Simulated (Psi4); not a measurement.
# SiNHF3 (SMILES [NH][Si](F)(F)F): UCCSD/6-31G(d) (spherical functions)

What is the energy change on altering one bond length of SiNHF3 at UCCSD/6-31G* (spherical functions)? 

Program for the calculation: Psi4 1.11.

**1. The molecule**

The species is SiNHF3 (6 atoms), meant as a doublet with charge 0. As SMILES, `[NH][Si](F)(F)F`. Geometry: relaxed at PBE0-D4/def2-TZVP.

Bond lengths: N1–Si2 1.723 Å, Si2–F3 1.568 Å, Si2–F4 1.573 Å, Si2–F5 1.573 Å, N1–H6 1.021 Å. Angles: N1–Si2–F3 109.4°, N1–Si2–F4 111.5°, N1–Si2–F5 111.4°, F3–Si2–F4 107.8°, F3–Si2–F5 107.8°, F4–Si2–F5 108.9°, Si2–N1–H6 114.3°.

**2. The energy at UCCSD/6-31G(d) (spherical functions)**

f3hnsi.inp reads:

```
memory 2200 MB

molecule {
  0 2
  N
  Si 1 r2
  F 2 r3 1 a3
  F 2 r4 3 a4 1 d4
  F 2 r5 3 a5 4 d5
  H 1 r6 2 a6 3 d6

  r2 = 1.72336
  r3 = 1.567525
  a3 = 109.35567
  r4 = 1.573461
  a4 = 107.79054
  d4 = 121.3266
  r5 = 1.573303
  a5 = 107.8234
  d5 = 117.44712
  r6 = 1.02148
  a6 = 114.2715
  d6 = 179.52235
  symmetry c1
  no_reorient
  no_com
}

set globals {
  reference uhf
  puream true
  e_convergence 1e-09
  d_convergence 1e-08
  scf_type pk
  num_frozen_docc 9
  maxiter 100
}

e, wfn = energy("ccsd/6-31G*", return_wfn=True)
```

Command:

```
$ psi4 f3hnsi.inp f3hnsi.out -n 1
```

f3hnsi.out:

```text
[...]
  Running in c1 symmetry.
[...]
  Nuclear repulsion =  256.064937016476563
[...]
  Multiplicity = 2
[...]
  Nalpha       = 25
  Nbeta        = 24
[...]
    Number of basis functions: 76
[...]
   @UHF iter   1:  -642.34597441192875   -1.24240e+00   6.49735e-03 ADIIS/DIIS
[...]
   @UHF iter  16:  -642.44290018429615   -1.08002e-11   8.99566e-09 DIIS
[...]
   @S^2 Observed:                7.566760814E-01
[...]
    Orbital Energies [Eh]
    ---------------------
    Alpha Occupied:
       1A    -68.915733     2A    -26.325243     3A    -26.325231
       4A    -26.318265     5A    -15.625886     6A     -6.258501
       7A     -4.367921     8A     -4.367554     9A     -4.365541
      10A     -1.644381    11A     -1.617195    12A     -1.612228
      13A     -1.195436    14A     -0.827963    15A     -0.755686
      16A     -0.752777    17A     -0.733851    18A     -0.701207
      19A     -0.700830    20A     -0.677538    21A     -0.675926
      22A     -0.656502    23A     -0.645439    24A     -0.553300
      25A     -0.515264
    Alpha Virtual:
[...]
  @UHF Final Energy:  -642.44290018429615
   => Energetics <=
    Nuclear Repulsion Energy =            256.0649370164765628
    One-Electron Energy =               -1403.5321290622889592
    Two-Electron Energy =                 505.0242918615163035
    Total Energy =                       -642.4429001842961497
  UHF NO Occupations:
  HONO-2 :   23  A 1.9993996
  HONO-1 :   24  A 1.9976622
[...]
 Multipole Moments:
 ------------------------------------------------------------------------------------
     Multipole            Electronic (a.u.)      Nuclear  (a.u.)        Total (a.u.)
 ------------------------------------------------------------------------------------
 L = 1.  Multiply by 2.5417464519 to convert [e a0] to [Debye]
 Dipole X            :          0.0019776           -0.0080098           -0.0060321
 Dipole Y            :         -0.2472478            0.9231048            0.6758570
 Dipole Z            :          3.0216567           -3.4766614           -0.4550047
 Magnitude           :                                                    0.8147689
[...]
      * MP2 total energy                      = -643.158282527743040
[...]
      * CCSD total energy                     = -643.177559058319275
[...]
```

It took 28 s on 1 thread of Intel Xeon 6975P-C (Granite Rapids), shared host; peak memory 0.42 GiB.

**3. The distorted shape**

f3hnsi.in reads:

```
memory 2200 MB

molecule {
  0 2
  N     -0.749948     0.222854     1.887058
  Si     0.418152    -0.471346     0.827058
  F     -0.087100     0.387600    -1.812600
  F      0.347652    -2.043146     0.842958
  F      1.876852    -0.022146     1.208758
  H     -0.640748    -0.046346     2.866358
  symmetry c1
}

set globals {
  basis 6-31G*
  reference uhf
  puream true
  e_convergence 1e-09
  d_convergence 1e-08
  scf_type pk
  num_frozen_docc 9
  maxiter 100
}

e_tot, wfn = energy('ccsd', return_wfn=True)
```

Command:

```
$ psi4 -i f3hnsi.in -o f3hnsi.out -n 1
```

f3hnsi.out:

```text
[...]
  Running in c1 symmetry.
[...]
  Nuclear repulsion =  223.153999925431293
[...]
  Multiplicity = 2
[...]
  Nalpha       = 25
  Nbeta        = 24
[...]
    Number of basis functions: 76
[...]
   @UHF iter   1:  -641.99190289152898   -1.47421e+00   8.56852e-03 DIIS/ADIIS
[...]
   @UHF iter  26:  -642.18961828248348   -1.33014e-11   5.46429e-09 DIIS
[...]
   @S^2 Observed:                7.573759646E-01
[...]
    Orbital Energies [Eh]
    ---------------------
    Alpha Occupied:
       1A    -69.020743     2A    -26.389152     3A    -26.389127
       4A    -26.147341     5A    -15.684422     6A     -6.356917
       7A     -4.465656     8A     -4.465173     9A     -4.463227
      10A     -1.694654    11A     -1.675097    12A     -1.365171
      13A     -1.250036    14A     -0.866761    15A     -0.800303
      16A     -0.780469    17A     -0.766288    18A     -0.741590
      19A     -0.727733    20A     -0.721864    21A     -0.606046
      22A     -0.566082    23A     -0.481138    24A     -0.480796
      25A     -0.423697
    Alpha Virtual:
[...]
  @UHF Final Energy:  -642.18961828248348
   => Energetics <=
    Nuclear Repulsion Energy =            223.1539999254312931
    One-Electron Energy =               -1336.8754976830882697
    Two-Electron Energy =                 471.5318794751735823
    Total Energy =                       -642.1896182824834796
  UHF NO Occupations:
  HONO-2 :   23  A 1.9992834
  HONO-1 :   24  A 1.9975003
[...]
 Multipole Moments:
 ------------------------------------------------------------------------------------
     Multipole            Electronic (a.u.)      Nuclear  (a.u.)        Total (a.u.)
 ------------------------------------------------------------------------------------
 L = 1.  Multiply by 2.5417464519 to convert [e a0] to [Debye]
 Dipole X            :          2.1310541           -1.8343996            0.2966546
 Dipole Y            :         -1.4854727            0.7414565           -0.7440162
 Dipole Z            :         -0.7065642            3.5421921            2.8356279
 Magnitude           :                                                    2.9465827
[...]
      * MP2 total energy                      = -642.938251724744873
[...]
      * CCSD total energy                     = -642.956836749071499
[...]
```

Wall time 41 s (1 thread of Intel Xeon 6975P-C (Granite Rapids), shared host); peak memory 0.42 GiB.

**4. Summary of results**

Level: UCCSD/6-31G* (spherical functions), 9 core orbitals frozen.

| quantity | value |
| --- | --- |
| first shape: total energy | -643.17756 Eh |
| first shape: HOMO energy (Hartree–Fock orbitals) (highest over α and β) | -12.93 eV |
| first shape: LUMO energy (Hartree–Fock orbitals) (lowest over α and β) | 1.29 eV |
| first shape: correlation energy (9 core orbitals frozen) | -734.7 mEh |
| first shape: ⟨S²⟩ of the reference determinant | 0.757 |
| first shape: T1 diagnostic | 0.017 |
| distorted shape: total energy | -642.95684 Eh |
| distorted shape: HOMO energy (Hartree–Fock orbitals) (highest over α and β) | -11.41 eV |
| distorted shape: LUMO energy (Hartree–Fock orbitals) (lowest over α and β) | -0.92 eV |
| distorted shape: correlation energy (9 core orbitals frozen) | -767.2 mEh |
| distorted shape: ⟨S²⟩ of the reference determinant | 0.757 |
| distorted shape: T1 diagnostic | 0.048 |
| energy change with the Si2–F3 bond stretched from 1.568 to 2.821 Å | 6.006 eV |

What this shows: With the Si2–F3 bond stretched from 1.568 to 2.821 Å the energy rises by 6.01 eV (139 kcal/mol). The first shape isn't relaxed at this level, so the change isn't measured from a minimum. The T1 diagnostic (distorted shape) of 0.048 is above the customary mark for such species, so a single reference may not serve.
